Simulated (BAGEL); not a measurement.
**One shape, several levels: triplet C2H4Br2**

Aim: a comparison of 3 runs (UHF/STO-3G, ROHF/6-31G*, ROHF/def2-SVP) of triplet C2H4Br2. 

Program for the calculation: BAGEL 1.2.2.

1 further run of the same task is left out (it didn't finish). Runs told in other sessions of the task aren't counted.

## 1. The structure to begin with

C2H4Br2 has 8 atoms, charge 0, and is taken as a triplet. As SMILES of the parent species, `CC(Br)Br`. Geometry: relaxed at PBE0-D4/def2-TZVP. That shape belongs to the parent species and isn't relaxed for this state.

Bond lengths: C1–C2 1.502 Å, C2–Br3 1.940 Å, C2–Br4 1.940 Å, C1–H5 1.090 Å, C1–H6 1.092 Å, C1–H7 1.092 Å, C2–H8 1.085 Å. Some angles: C1–C2–Br3 111.0°, C1–C2–Br4 111.0°, Br3–C2–Br4 110.9°, C1–C2–H8 113.1°, Br3–C2–H8 105.3°, Br4–C2–H8 105.3°, C2–C1–H5 110.9°, C2–C1–H6 109.6°, C2–C1–H7 109.6°, H5–C1–H6 108.8°.

## 2. A single-point energy at UHF/STO-3G (density fitting with cc-pvqz-jkfit) (run 1)

Input file input.json:

```json
{ "bagel": [

{
  "title": "molecule",
  "basis": "sto-3g",
  "df_basis": "cc-pvqz-jkfit",
  "angstrom": true,
  "geometry": [
    { "atom": "C", "xyz": [    0.199360,    0.818440,    0.014520 ] },
    { "atom": "C", "xyz": [   -0.175820,   -0.630500,    0.141540 ] },
    { "atom": "Br", "xyz": [    1.284390,   -1.778920,   -0.417700 ] },
    { "atom": "Br", "xyz": [   -1.787320,   -1.022770,   -0.864950 ] },
    { "atom": "H", "xyz": [    0.413570,    1.075050,   -1.022920 ] },
    { "atom": "H", "xyz": [   -0.623500,    1.442730,    0.369140 ] },
    { "atom": "H", "xyz": [    1.086470,    1.021800,    0.618100 ] },
    { "atom": "H", "xyz": [   -0.397140,   -0.925810,    1.162270 ] }
  ]
},
{
  "title": "uhf",
  "nopen": 2
},
{
  "title": "print",
  "file": "orbitals.molden",
  "orbitals": true
}

]}
```

The run is started by

```console
$ BAGEL_NUM_THREADS=1 BAGEL input.json > input.out
```

Output:

```text
* using 1 threads per process

  ===============================================================
  ===============================================================

  *** Geometry ***

  { "atom" : "C", "xyz" : [      0.376736,      1.546627,      0.027439 ] },
  { "atom" : "C", "xyz" : [     -0.332252,     -1.191472,      0.267472 ] },
  { "atom" : "Br", "xyz" : [      2.427145,     -3.361672,     -0.789339 ] },
  { "atom" : "Br", "xyz" : [     -3.377545,     -1.932755,     -1.634519 ] },
  { "atom" : "H", "xyz" : [      0.781534,      2.031550,     -1.933039 ] },
  { "atom" : "H", "xyz" : [     -1.178244,      2.726365,      0.697574 ] },
  { "atom" : "H", "xyz" : [      2.053131,      1.930922,      1.168040 ] },
  { "atom" : "H", "xyz" : [     -0.750486,     -1.749527,      2.196372 ] },

  Number of auxiliary basis functions:      852

  Since a DF basis is specified, we compute 2- and 3-index integrals:
    o Being stored without compression. Storage requirement is 0.017 GB

  Number of basis functions:       50
  Number of electrons      :       86

    * METHOD: MOLECULE                             0.74

  *** Open-shell HF ***

  === Nuclear Repulsion ===
   476.5285427093

      * DIIS with orbital gradients will be used.

  === UHF iteration (sto-3g) ===
      0      -5166.08770517          0.01421882           0.36
      1      -5166.16189949          0.00640144           0.35
      2      -5166.17540942          0.00212903           0.35
      3      -5166.17802782          0.00102895           0.35
      4      -5166.17924922          0.00018451           0.35
      5      -5166.17932582          0.00011139           0.35
      6      -5166.17937012          0.00010243           0.35
      7      -5166.17944316          0.00009647           0.35
      8      -5166.17972515          0.00007268           0.35
      9      -5166.17985993          0.00005833           0.35
[... 54 lines of this table left out ...]
     64      -5166.17999770          0.00000002           0.35
     65      -5166.17999770          0.00000002           0.35
     66      -5166.17999770          0.00000002           0.35
     67      -5166.17999770          0.00000001           0.35
    * SCF iteration converged.

    * S^2 (UHF) is 2.0101

    * Permanent dipole moment:
           (   -0.041257,    -0.430647,    -0.444758) a.u.

    * METHOD: UHF                                 23.81

    * METHOD: PRINT                                0.00

  ===============================================================
```

Wall time 25 s (1 thread of Arm Neoverse V2, shared host); peak memory 0.14 GiB.

## 3. The energy at ROHF/6-31G(d) (density fitting with cc-pvqz-jkfit, spherical functions) (run 2)

Input file job.json:

```json
{ "bagel" : [

{
  "title" : "molecule",
  "basis" : "6-31gs.json",
  "df_basis" : "cc-pvqz-jkfit",
  "angstrom" : "true",
  "geometry" : [
    { "atom" : "C", "xyz" : [       0.199360,       0.818440,       0.014520 ] },
    { "atom" : "C", "xyz" : [      -0.175820,      -0.630500,       0.141540 ] },
    { "atom" : "Br", "xyz" : [       1.284390,      -1.778920,      -0.417700 ] },
    { "atom" : "Br", "xyz" : [      -1.787320,      -1.022770,      -0.864950 ] },
    { "atom" : "H", "xyz" : [       0.413570,       1.075050,      -1.022920 ] },
    { "atom" : "H", "xyz" : [      -0.623500,       1.442730,       0.369140 ] },
    { "atom" : "H", "xyz" : [       1.086470,       1.021800,       0.618100 ] },
    { "atom" : "H", "xyz" : [      -0.397140,      -0.925810,       1.162270 ] }
  ]
},

{
  "title" : "rohf",
  "nopen" : 2
},

{
  "title" : "print",
  "file" : "orbitals.molden",
  "orbitals" : "true"
}

]}
```

The basis set 6-31G* is read from a file made from the Basis Set Exchange's data (not shown).

The run is started by

```console
$ BAGEL_NUM_THREADS=1 BAGEL job.json > job.out
```

Output:

```text
* using 1 threads per process

  ===============================================================
  ===============================================================

  *** Geometry ***

  { "atom" : "C", "xyz" : [      0.376736,      1.546627,      0.027439 ] },
  { "atom" : "C", "xyz" : [     -0.332252,     -1.191472,      0.267472 ] },
  { "atom" : "Br", "xyz" : [      2.427145,     -3.361672,     -0.789339 ] },
  { "atom" : "Br", "xyz" : [     -3.377545,     -1.932755,     -1.634519 ] },
  { "atom" : "H", "xyz" : [      0.781534,      2.031550,     -1.933039 ] },
  { "atom" : "H", "xyz" : [     -1.178244,      2.726365,      0.697574 ] },
  { "atom" : "H", "xyz" : [      2.053131,      1.930922,      1.168040 ] },
  { "atom" : "H", "xyz" : [     -0.750486,     -1.749527,      2.196372 ] },

  Number of auxiliary basis functions:      852

  Since a DF basis is specified, we compute 2- and 3-index integrals:
    o Being stored without compression. Storage requirement is 0.068 GB

  Number of basis functions:      100
  Number of electrons      :       86

    * METHOD: MOLECULE                             0.94

  *** Open-shell HF ***

  === Nuclear Repulsion ===
   476.5285427093

      * DIIS with orbital gradients will be used.

  === ROHF iteration (6-31gs.json) ===
      0      -5221.94221909          0.01533985           0.79
      1      -5222.00270135          0.00594838           0.76
      2      -5222.01248075          0.00302998           0.75
      3      -5222.01561792          0.00116981           0.77
      4      -5222.01700715          0.00053936           0.78
      5      -5222.01742171          0.00026067           0.78
      6      -5222.01755589          0.00006745           0.78
      7      -5222.01759631          0.00003846           0.76
      8      -5222.01760252          0.00002186           0.76
      9      -5222.01760598          0.00000927           0.76
[... 65 lines of this table left out ...]
     75      -5222.01760800          0.00000001           0.77
     76      -5222.01760800          0.00000001           0.77
     77      -5222.01760800          0.00000001           0.77
     78      -5222.01760800          0.00000001           0.77
    * SCF iteration converged.

    * S^2 (ROHF) is 2.0000

    * Permanent dipole moment:
           (   -0.088333,    -0.689006,    -0.558298) a.u.

    * METHOD: ROHF                                61.65

    * METHOD: PRINT                                0.02

  ===============================================================
```

Run time: 63 s. Hardware: 1 thread of Arm Neoverse V2, shared host; peak memory 0.28 GiB.

## 4. The energy at ROHF/def2-SVP (density fitting with cc-pvqz-jkfit) (run 3)

Input file job.json:

```json
{ "bagel" : [

{
  "title" : "molecule",
  "basis" : "svp",
  "df_basis" : "cc-pvqz-jkfit",
  "angstrom" : "true",
  "geometry" : [
    { "atom" : "C", "xyz" : [    0.199360,    0.818440,    0.014520 ] },
    { "atom" : "C", "xyz" : [   -0.175820,   -0.630500,    0.141540 ] },
    { "atom" : "Br", "xyz" : [    1.284390,   -1.778920,   -0.417700 ] },
    { "atom" : "Br", "xyz" : [   -1.787320,   -1.022770,   -0.864950 ] },
    { "atom" : "H", "xyz" : [    0.413570,    1.075050,   -1.022920 ] },
    { "atom" : "H", "xyz" : [   -0.623500,    1.442730,    0.369140 ] },
    { "atom" : "H", "xyz" : [    1.086470,    1.021800,    0.618100 ] },
    { "atom" : "H", "xyz" : [   -0.397140,   -0.925810,    1.162270 ] }
  ]
},
{ "title" : "rohf", "nopen" : 2 },
{ "title" : "print", "file" : "orbitals.molden", "orbitals" : "true" }

]}
```

The run is started by

```console
$ BAGEL_NUM_THREADS=1 BAGEL job.json > job.out
```

Output:

```text
* using 1 threads per process

  ===============================================================
  ===============================================================

  *** Geometry ***

  { "atom" : "C", "xyz" : [      0.376736,      1.546627,      0.027439 ] },
  { "atom" : "C", "xyz" : [     -0.332252,     -1.191472,      0.267472 ] },
  { "atom" : "Br", "xyz" : [      2.427145,     -3.361672,     -0.789339 ] },
  { "atom" : "Br", "xyz" : [     -3.377545,     -1.932755,     -1.634519 ] },
  { "atom" : "H", "xyz" : [      0.781534,      2.031550,     -1.933039 ] },
  { "atom" : "H", "xyz" : [     -1.178244,      2.726365,      0.697574 ] },
  { "atom" : "H", "xyz" : [      2.053131,      1.930922,      1.168040 ] },
  { "atom" : "H", "xyz" : [     -0.750486,     -1.749527,      2.196372 ] },

  Number of auxiliary basis functions:      852

  Since a DF basis is specified, we compute 2- and 3-index integrals:
    o Being stored without compression. Storage requirement is 0.085 GB

  Number of basis functions:      112
  Number of electrons      :       86

    * METHOD: MOLECULE                             0.91

  *** Open-shell HF ***

  === Nuclear Repulsion ===
   476.5285427093

      * DIIS with orbital gradients will be used.

  === ROHF iteration (svp) ===
      0      -5221.88863289          0.01724457           0.97
      1      -5221.96309710          0.00807665           0.97
      2      -5221.97632435          0.00412002           0.97
      3      -5221.98054572          0.00087394           0.96
      4      -5221.98137825          0.00047054           0.96
      5      -5221.98165349          0.00019206           0.96
      6      -5221.98182594          0.00009166           0.95
      7      -5221.98188731          0.00005712           0.96
      8      -5221.98191027          0.00003954           0.97
      9      -5221.98192705          0.00002246           0.97
[... 27 lines of this table left out ...]
     37      -5221.98193173          0.00000001           0.95
     38      -5221.98193173          0.00000001           0.93
     39      -5221.98193173          0.00000001           0.93
     40      -5221.98193173          0.00000001           0.94
    * SCF iteration converged.

    * S^2 (ROHF) is 2.0000

    * Permanent dipole moment:
           (   -0.065154,    -0.549907,    -0.482285) a.u.

    * METHOD: ROHF                                39.52

    * METHOD: PRINT                                0.02

  ===============================================================
```

Wall time 41 s (1 thread of Arm Neoverse V2, shared host); peak memory 0.31 GiB.

## 5. The series

```
run                                                                  level   energy (Eh)  dipole moment (D)   ⟨S²⟩  wall time
  1                        UHF/STO-3G (density fitting with cc-pvqz-jkfit)  -5166.179998               1.58  2.010       25 s
  2  ROHF/6-31G* (density fitting with cc-pvqz-jkfit, spherical functions)  -5222.017608               2.27  2.000       63 s
  3                     ROHF/def2-SVP (density fitting with cc-pvqz-jkfit)  -5221.981932               1.87  2.000       41 s
```

## 6. Results

| quantity | value |
| --- | --- |
| run 3: total energy | -5221.98193 Eh |
| run 3: dipole moment | 1.87 D |
| run 3: ⟨S²⟩ | 2.000 |

What this shows: The dipole moment (its size) runs from 1.58 D (UHF/STO-3G) to 2.27 D (ROHF/6-31G*). The two ends differ in method and basis. In run 1 the basis is minimal, so the values are rough. All runs together took 2.1 min, the longest 63 s.
